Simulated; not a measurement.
This script for a ladder of methods at one geometry of C2H2Br2S, SMILES S=CC(Br)Br with the program, Python API holds a mistake.

`c2h2br2s.py`:
```python
"""C2H2Br2S at several levels of theory."""

from pathlib import Path

import dft as az
from ase import Atoms
import numpy as np


def main() -> None:
    atoms = Atoms(["S", "C", "C", "Br", "Br", "H", "H"], positions=[
        (-1.9501, -0.3144, 1.03),
        (-0.3734, 0.0927, 0.8176),
        (0.3796, -0.0062, -0.4756),
        (0.5859, -1.8353, -1.0521),
        (-0.2659, 1.2301, -1.7912),
        (0.2149, 0.4634, 1.6856),
        (1.4703, 0.3017, -0.26),
    ])
    c2h2br2s = az.Crystal.molecule_from_ase(atoms)

    base = c2h2br2s.calculation().basis(gaussian="def2-SVP")

    print("functional    E (Ha)        dipole (D)   HOMO (eV)  LUMO (eV)")
    for name in ["blyp", "pbe0", "r2scan", "cam_b3lyp"]:
        summary = base.functional(name).forces().orbitals().run(cores=2, runs_dir="runs").report
        lines = Path(summary["orbitals_path"]).read_text().splitlines()
        field_of = lambda key: [line.split("=")[1].strip() for line in lines if line.startswith(key)]
        orbitals = [(27.211386 * float(e), s, float(n)) for e, s, n in zip(field_of("Ene="), field_of("Spin="), field_of("Occup="))]
        homo = max(e for e, _, n in orbitals if n > 0.5)
        lumo = min(e for e, _, n in orbitals if n < 0.5)
        dipole = 4.803205 * np.linalg.norm(summary["charge_distribution"]["dipole_moment_e_ang"])
        print(f"{name:10s} {summary['free_energy_ev'] / 27.211386246:14.6f} {dipole:9.3f} {homo:11.3f} {lumo:10.3f}")


if __name__ == "__main__":
    main()
```

```console
$ python c2h2br2s.py
functional    E (Ha)        dipole (D)   HOMO (eV)  LUMO (eV)
Traceback (most recent call last):
  File "c2h2br2s.py", line 37, in <module>
    main()
    ~~~~^^
  File "c2h2br2s.py", line 26, in main
    summary = base.functional(name).forces().orbitals().run(cores=2, runs_dir="runs").report
              ~~~~~~~~~~~~~~~~~~~~~~~~~~~~~~~~~~~~~~~~~~~~~^^^^^^^^^^^^^^^^^^^^^^^^^^
TypeError: Calculation.run() got an unexpected keyword argument 'cores'
```

Find the fault and give the corrected script.

The fault: run() has no such keyword. The change:

```diff
--- before
+++ after
@@ -25,3 +25,3 @@
     for name in ["blyp", "pbe0", "r2scan", "cam_b3lyp"]:
-        summary = base.functional(name).forces().orbitals().run(cores=2, runs_dir="runs").report
+        summary = base.functional(name).forces().orbitals().run(runs_dir="runs").report
         lines = Path(summary["orbitals_path"]).read_text().splitlines()
```

With that change:

```console
$ python c2h2br2s.py
functional    E (Ha)        dipole (D)   HOMO (eV)  LUMO (eV)
blyp         -5623.079345     1.801      -5.348     -3.679
pbe0         -5622.240011     2.017      -6.936     -3.134
r2scan       -5622.979960     2.062      -5.941     -4.000
cam_b3lyp    -5623.272907     1.983      -8.209     -1.868
```

What to keep in mind:
- Total energies depend on the basis set; only differences at equal settings carry meaning.
- The geometry is a force-field or estimated start, not a minimum of this method, and the basis set is short of its limit. A lower total doesn't mark the better method: functionals have no common bound, and MP2 and coupled cluster aren't variational.
- Levels such as HOMO and LUMO are orbital energies: with these approximate functionals they aren't the ionisation energy and electron affinity, and their gap isn't the fundamental gap.
- The whole script took 16 s on 1 thread of Intel(R) Xeon(R) 6975P-C (Granite Rapids) (shared host), peak memory 0.46 GiB.

(Lines on the test bed's own set-up are left out of the output.)
